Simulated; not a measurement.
# Y3Mo: a trial structure relaxed, part 2 of 2

Where does Y3Mo go from the start given, ReO3 type (Pm-3m, No. 221)?

DFT PBE, scalar-relativistic, plane waves, PAW.

## 4. Full relaxation

File input.yaml:

```yaml
crystal:
  lattice:
    - [5.425875735, 0.0, 0.0]
    - [0.0, 5.425875735, 0.0]
    - [0.0, 0.0, 5.425875735]
  atoms:
    - { symbol: "Y", position: [0.5, 0.0, 0.0] }
    - { symbol: "Y", position: [0.0, 0.5, 0.0] }
    - { symbol: "Y", position: [0.0, 0.0, 0.5] }
    - { symbol: Mo, position: [0.0, 0.0, 0.0] }
basis:
  ecutwfc: 420
kpoints:
  mp_grid: { grid: [8, 8, 8] }
hamiltonian:
  xc: pbe
scf:
  occupations: { method: gaussian, width: 0.1 }
output:
  forces: true
  stress: true
  eigenvalues: true
relax:
  adjacent_minimum: "off"
  f_tol: 0.01
  max_steps: 80
  cell: { stress_tol: 0.05 }
```

Command:

```console
dft run input.yaml --threads 1 --pin off --max-ram 2560MiB --backend cpu --events-out ev --progress --plain --runs-dir out
```

Output, shortened:

```text
Warning: RAYON_NUM_THREADS=1 ignored (pool sized by the plan → 1); use --threads N
[...]
Pseudopotentials: kind: paw
Pseudopotential: Y, paw, valence charge 11, recommended cutoff 420 eV (normal), Y.paw
Pseudopotential: Mo, paw, valence charge 14, recommended cutoff 420 eV (normal), Mo.paw
Functional definition: PBE
[...]
Crystal: 4 atoms, lattice volume = 159.738 Å³
Basis set: ecut = 420 eV, 3119 PW (Γ), exchange–correlation on 80×80×80 points (8 copies of the dense FFT grid, shifted against one another)
Bands: 29, of which v1, the nominal top of the filled ones, is band 24 counted from 1 (23 counted from 0)
Symmetry: 48 space group operations
Space group: Pm-3m (ITA 221), of the structure as read, at distance tolerance 5.4e-5 Å
k-points: 35 of 512
[...]
SCF iter   1: F=—  HF=-16498.718628 eV  |F-HF|=—  |Δ(HF+E_count)|=         —  Δρ=5.06e-3  dr2=3.20e-2  ethr=1.77e-3  ⟨swp⟩=4.6  Hψ=3693  notcnv=0
[...]
--- Stress (GPa, compression-positive) ---
       -0.003641       0.000000      -0.000000
        0.000000      -0.003641       0.000000
       -0.000000       0.000000      -0.003641
  P = ⅓ Tr σ = -0.0036 GPa (-0.036 kbar)
--- Band table (eV; the first three rows and the last of 35) ---
[...]
--- Relaxed structure (3 steps of the walk, 3 accepted, 1 SCFs on fresh bases) ---
  F+E_penalty+E_count = -16498.73025399 eV   max|allowed force component| = 3.353e-30 eV/Å   (the final SCF, on the basis selected at the relaxed cell)
  cell:  # Å, volume = 162.3087 Å³
    - [5.454821936652907, 3.530871564709932e-34, 1.2839532962581572e-34]
    - [3.851859888774472e-34, 5.454821936652907, 0.0]
    - [1.2839532962581572e-34, 0.0, 5.454821936652907]
  atoms:
    - { symbol: Y, position: [0.5, 4.035340159297197e-47, 2.286683847719378e-47] }
    - { symbol: Y, position: [4.824874854658432e-47, 0.5, 1.7486501378932304e-47] }
    - { symbol: Y, position: [-8.087518736267975e-47, -1.883161686961941e-47, 0.5] }
    - { symbol: Mo, position: [-1.414052659584814e-46, 1.3451154906871006e-47, -9.415808434809702e-48] }
```

Wall time 28 s (1 thread of Arm Neoverse V2, shared host); peak memory 0.45 GiB.

The steps of the relaxation:

```
step  E - E(step 1) (eV/cell)  largest force component (eV/Å)  pressure (GPa)  volume (Å³)
   1                   0.0000                          0.0000            0.53       159.74
   2                  -0.0039                          0.0000           -0.11       162.85
   3                  -0.0041                          0.0000            0.00       162.31
   4                  -0.0042                          0.0000            0.00       162.31
```

Step 1 is the start. Step 4 repeats the geometry before it on a plane-wave basis chosen anew for that cell, so its energy need not be comparable with the rows above.

|  | before | after | change |
| --- | --- | --- | --- |
| a (Å) | 5.426 | 5.455 | +0.5 % |
| b (Å) | 5.426 | 5.455 | +0.5 % |
| c (Å) | 5.426 | 5.455 | +0.5 % |
| volume (Å³/atom) | 39.93 | 40.58 | +1.6 % |
| shortest distance (Å) | 2.713 | 2.727 | +0.5 % |
| space group (0.01 Å) | Pm-3m | Pm-3m | same |

Forces and stress were held to the start's 48 operations: a distortion of lower symmetry was not tested.

## 5. Changing settings: xc_grid 4

File input.yaml:

```yaml
crystal:
  lattice:
    - [5.4548219367, 0.0, 0.0]
    - [0.0, 5.4548219367, 0.0]
    - [0.0, 0.0, 5.4548219367]
  atoms:
    - { symbol: "Y", position: [0.5, 0.0, 0.0] }
    - { symbol: "Y", position: [0.0, 0.5, 0.0] }
    - { symbol: "Y", position: [0.0, 0.0, 0.5] }
    - { symbol: Mo, position: [0.0, 0.0, 0.0] }
basis:
  ecutwfc: 420
  xc_grid: 4
kpoints:
  mp_grid: { grid: [8, 8, 8] }
hamiltonian:
  xc: pbe
scf:
  occupations: { method: gaussian, width: 0.1 }
output:
  forces: true
  eigenvalues: true
  stress: true
```

Command:

```console
dft run input.yaml --threads 1 --pin off --max-ram 2560MiB --backend cpu --events-out ev --progress --plain --runs-dir out
```

Output, shortened:

```text
Warning: RAYON_NUM_THREADS=1 ignored (pool sized by the plan → 1); use --threads N
[...]
[... 4 set-up lines as earlier in the session ...]
[...]
Crystal: 4 atoms, lattice volume = 162.309 Å³
Basis set: ecut = 420 eV, 3191 PW (Γ), exchange–correlation on 160×160×160 points (64 copies of the dense FFT grid, shifted against one another)
Bands: 29, of which v1, the nominal top of the filled ones, is band 24 counted from 1 (23 counted from 0)
[... 1 set-up line as earlier in the session ...]
Space group: Pm-3m (ITA 221), of the structure as read, at distance tolerance 5.5e-5 Å
k-points: 35 of 512
[...]
SCF iter   1: F=—  HF=-16498.722330 eV  |F-HF|=—  |Δ(HF+E_count)|=         —  Δρ=5.06e-3  dr2=3.41e-2  ethr=1.77e-3  ⟨swp⟩=4.6  Hψ=3695  notcnv=0
[...]
SCF iter   8: F=-16498.730254 eV  HF=-16498.730254 eV  |F-HF|=1.26e-9  |Δ(HF+E_count)|=   1.70e-9  Δρ=8.52e-7  dr2=2.00e-9  ethr=2.13e-10  ⟨swp⟩=5.5  Hψ=3353  notcnv=0
[...]
SCF converged after 8 iterations
Free energy (F): -16498.730254 eV
[...]
E sigma→0 (E₀):  -16498.710555 eV
Entropy (-TS):   -0.039399 eV (-9.850 meV/atom)
Fermi energy:    6.676912 eV
[...]
--- Forces (eV/Å), atoms counted from 1 ---
  atom   1  Y      0.00000000    -0.00000000    -0.00000000
  atom   2  Y      0.00000000    -0.00000000     0.00000000
  atom   3  Y      0.00000000    -0.00000000    -0.00000000
  atom   4  Mo    -0.00000000    -0.00000000     0.00000000
[...]
--- Stress (GPa, compression-positive) ---
       -0.003679      -0.000000       0.000000
       -0.000000      -0.003679       0.000000
        0.000000       0.000000      -0.003679
  P = ⅓ Tr σ = -0.0037 GPa (-0.037 kbar)
--- Band table (eV; the first three rows and the last of 35) ---
[...]
```

Wall time 7.3 s (1 thread of Arm Neoverse V2, shared host); peak memory 0.6 GiB.

```csv
run,ending,energy change,pressure (GPa),gap (eV),force (eV/Å),cycles,time
step 4,converged,0,0.0,0.00,0.00,-,28 s
variant,converged,0.0 meV/atom,0.0,0.00,0.00,8,7.3 s
```

Changing the numerical grids leaves the energy as it was (0.0 meV/atom).

## 6. Results

What follows sums up all 2 parts. Changes of volume or cell count from the first structure of part 1.

Formation energies count from the elements, computed with the same settings in runs not shown here.

```
                          quantity                                                                      value
                              cell  a = 5.455 Å, b = 5.455 Å, c = 5.455 Å, α = 90.00°, β = 90.00°, γ = 90.00°
                       space group                                                            Pm-3m (No. 221)
                            volume                                                              40.58 Å³/atom
                   gap on the mesh                                                               none (metal)
formation energy from the elements                                                             +0.830 eV/atom
```

In words: The space group stayed Pm-3m, and from the first guess the volume went from 29.96 to 40.58 Å³/atom. The formation energy of +0.83 eV/atom is positive, so the elements lie lower than this structure; another structure of the compound can lie lower.
